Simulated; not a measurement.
## C₂H₈BFS, SMILES C[B-](C)(F)[SH2+]: a geometry optimisation, step by step

Computed with an electronic-structure code, Python API.

The cells in order, each with its output:

**Cell 1**
```python
import itertools

import dft as az
from ase.data import atomic_numbers, covalent_radii
import numpy as np
```

**Cell 2**
```python
GEOMETRY = """
C    -1.48280   -0.35230   -0.05590
B    -0.06160    0.20340   -0.44390
C     0.99320   -0.93750   -0.15800
F     0.05790    0.55720   -1.86110
S     0.34770    1.71600    0.53680
H    -1.58320   -0.55380    1.00870
H    -1.75740   -1.20130   -0.66810
H    -2.23460    0.50700   -0.28940
H     1.01640   -1.19120    0.97520
H     2.04210   -0.57510   -0.39070
H     0.78690   -1.84210   -0.72610
H     0.36100    1.41840    1.90550
H     1.53470    2.21660    0.18180
"""
```

**Cell 3**
```python
geometry = az.Crystal.molecule()
for line in GEOMETRY.strip().splitlines():
    symbol, *xyz = line.split()
    geometry = geometry.atom(symbol, [float(v) for v in xyz])
```

**Cell 4**
```python
setup = (
    geometry.calculation()
    .basis(gaussian="def2-SVP")
    .functional("r2scan")
)
symbols = [site.symbol for site in geometry.cartesian_sites]
start = np.array([site.position_ang for site in geometry.cartesian_sites], dtype=float)
def progress(event):
    if event["event"] == "relax_step":
        row = event["data"]
        print(f"step {row['step']:3d}  E = {row['lagrangian_ev']:.6f} eV  largest force component {row['allowed_force_max_ev_ang']:.4f} eV/A")


data = setup.relax(force_tolerance=0.01).session().plan().execute(on_event=progress).report
end = np.array(data["positions_ang"])
```
Output:
```text
step   1  E = -16422.350578 eV  largest force component 3.5149 eV/A
step   2  E = -16423.249160 eV  largest force component 1.8470 eV/A
step   3  E = -16423.454049 eV  largest force component 1.3652 eV/A
step   4  E = -16423.626235 eV  largest force component 0.5180 eV/A
step   5  E = -16423.703516 eV  largest force component 1.0943 eV/A
step   6  E = -16423.783479 eV  largest force component 0.3901 eV/A
step   7  E = -16423.805443 eV  largest force component 0.3719 eV/A
step   8  E = -16423.797425 eV  largest force component 0.5757 eV/A
step   9  E = -16423.820083 eV  largest force component 0.0525 eV/A
step  10  E = -16423.821053 eV  largest force component 0.0427 eV/A
step  11  E = -16423.821357 eV  largest force component 0.4052 eV/A
step  12  E = -16423.825022 eV  largest force component 0.1474 eV/A
step  13  E = -16423.826366 eV  largest force component 0.0286 eV/A
step  14  E = -16423.827525 eV  largest force component 0.2965 eV/A
step  15  E = -16423.830444 eV  largest force component 0.2221 eV/A
step  16  E = -16423.833194 eV  largest force component 0.2340 eV/A
step  17  E = -16423.835759 eV  largest force component 0.2466 eV/A
step  18  E = -16423.838399 eV  largest force component 0.1734 eV/A
step  19  E = -16423.838502 eV  largest force component 0.3835 eV/A
step  20  E = -16423.843079 eV  largest force component 0.1310 eV/A
step  21  E = -16423.844672 eV  largest force component 0.1025 eV/A
step  22  E = -16423.844601 eV  largest force component 0.2579 eV/A
step  23  E = -16423.843750 eV  largest force component 0.2226 eV/A
step  24  E = -16423.845809 eV  largest force component 0.0148 eV/A
step  25  E = -16423.847021 eV  largest force component 0.1490 eV/A
step  26  E = -16423.847945 eV  largest force component 0.1082 eV/A
step  27  E = -16423.848954 eV  largest force component 0.1075 eV/A
step  28  E = -16423.849253 eV  largest force component 0.1637 eV/A
step  29  E = -16423.850041 eV  largest force component 0.0702 eV/A
step  30  E = -16423.850638 eV  largest force component 0.0148 eV/A
step  31  E = -16423.850991 eV  largest force component 0.0515 eV/A
step  32  E = -16423.851166 eV  largest force component 0.0636 eV/A
step  33  E = -16423.851386 eV  largest force component 0.0281 eV/A
step  34  E = -16423.851562 eV  largest force component 0.0151 eV/A
step  35  E = -16423.851590 eV  largest force component 0.0567 eV/A
step  36  E = -16423.851721 eV  largest force component 0.0224 eV/A
step  37  E = -16423.851772 eV  largest force component 0.0038 eV/A
step  38  E = -16423.851807 eV  largest force component 0.0058 eV/A
step  39  E = -16423.851804 eV  largest force component 0.0401 eV/A
step  40  E = -16423.851835 eV  largest force component 0.0095 eV/A
step  41  E = -16423.851844 eV  largest force component 0.0238 eV/A
step  42  E = -16423.851855 eV  largest force component 0.0132 eV/A
step  43  E = -16423.851870 eV  largest force component 0.0021 eV/A
```

**Cell 5**
```python
print("reference energy %16.6f eV" % data["reference_energy_ev"])
print("total energy     %16.6f eV" % data["free_energy_ev"])
print("occupied orbitals outside the frozen core (up, down):", data["n_occupied"], " frozen:", data["n_frozen"], " virtual:", data["n_virtual"])
```
Output:
```text
reference energy    -16423.851881 eV
total energy        -16423.851881 eV
occupied orbitals outside the frozen core (up, down): [25, 25]  frozen: 0  virtual: [89, 89]
```

**Cell 6**
```python
# pairs closer than 1.2 times the sum of covalent radii, before or after
radius = [covalent_radii[atomic_numbers[s]] for s in symbols]
span = lambda where, i, j: np.linalg.norm(where[i] - where[j])
bonded = [(i, j) for i, j in itertools.combinations(range(len(symbols)), 2) if min(span(start, i, j), span(end, i, j)) < 1.2 * (radius[i] + radius[j])]
print("pair        before    after (A)")
for i, j in bonded:
    print(f"{symbols[i]}{i}-{symbols[j]}{j}".ljust(10), f"{span(start, i, j):8.4f} {span(end, i, j):8.4f}")
for first, second in list(itertools.combinations(bonded, 2)):
    shared = set(first) & set(second)
    if shared and symbols[(j := shared.pop())] != "H":
        i, k = sorted((set(first) | set(second)) - {j})
        u, v = end[i] - end[j], end[k] - end[j]
        angle = np.degrees(np.arccos(np.clip(u @ v / np.linalg.norm(u) / np.linalg.norm(v), -1, 1)))
        print(f"final angle {symbols[i]}{i}-{symbols[j]}{j}-{symbols[k]}{k}: {angle:.2f} deg")
with open("c2h8bfs_opt.xyz", "w") as handle:
    handle.write(f"{len(symbols)}\nrelaxed C2H8BFS\n")
    handle.writelines(f"{s:2s} {x:11.6f} {y:11.6f} {z:11.6f}\n" for s, (x, y, z) in zip(symbols, end))
```
Output:
```text
pair        before    after (A)
C0-B1        1.5745   1.5693
C0-H5        1.0881   1.1000
C0-H6        1.0821   1.1071
C0-H7        1.1654   1.1008
B1-C2        1.5799   1.5706
B1-F3        1.4656   1.3518
B1-S4        1.8486   3.0961
C2-H8        1.1615   1.1004
C2-H9        1.1339   1.1009
C2-H10       1.0879   1.1070
S4-H11       1.4007   1.3503
S4-H12       1.3363   1.3502
final angle B1-C0-H5: 113.21 deg
final angle B1-C0-H6: 107.60 deg
final angle B1-C0-H7: 112.89 deg
final angle C0-B1-C2: 124.82 deg
final angle C0-B1-F3: 117.20 deg
final angle C0-B1-S4: 96.20 deg
final angle H5-C0-H6: 106.62 deg
final angle H5-C0-H7: 109.42 deg
final angle H6-C0-H7: 106.68 deg
final angle C2-B1-F3: 117.18 deg
final angle C2-B1-S4: 96.07 deg
final angle B1-C2-H8: 112.98 deg
final angle B1-C2-H9: 113.16 deg
final angle B1-C2-H10: 107.64 deg
final angle F3-B1-S4: 86.09 deg
final angle B1-S4-H11: 85.28 deg
final angle B1-S4-H12: 75.07 deg
final angle H8-C2-H9: 109.55 deg
final angle H8-C2-H10: 106.33 deg
final angle H9-C2-H10: 106.74 deg
final angle H11-S4-H12: 91.71 deg
```

`c2h8bfs_opt.xyz`, as written:
```text
13
relaxed C2H8BFS
C    -1.610129   -0.344634   -0.281112
B    -0.073482   -0.219455   -0.573875
C     1.028710   -1.185023   -0.008508
F     0.303001    0.649976   -1.538115
S     0.459643    2.088725    1.419528
H    -1.830714   -0.666890    0.747272
H    -2.016129   -1.126238   -0.951851
H    -2.164735    0.580252   -0.501700
H     0.858980   -1.461883    1.042920
H     2.050309   -0.791836   -0.125579
H     0.980648   -2.125912   -0.589696
H     1.764570    1.873322    1.147459
H     0.269628    2.694895    0.228057
```

Notes:
- Total energies depend on the basis set; only differences at equal settings carry meaning.
- The end point is the stationary point reached from this start; no frequency run checks that it is a minimum, and the basis set is modest.
- The bonding changed during the relaxation, so the end is another isomer than the start names.
- It ran for 4.4 min on 1 thread of Arm Neoverse V2 (shared host), peak memory 0.25 GiB.
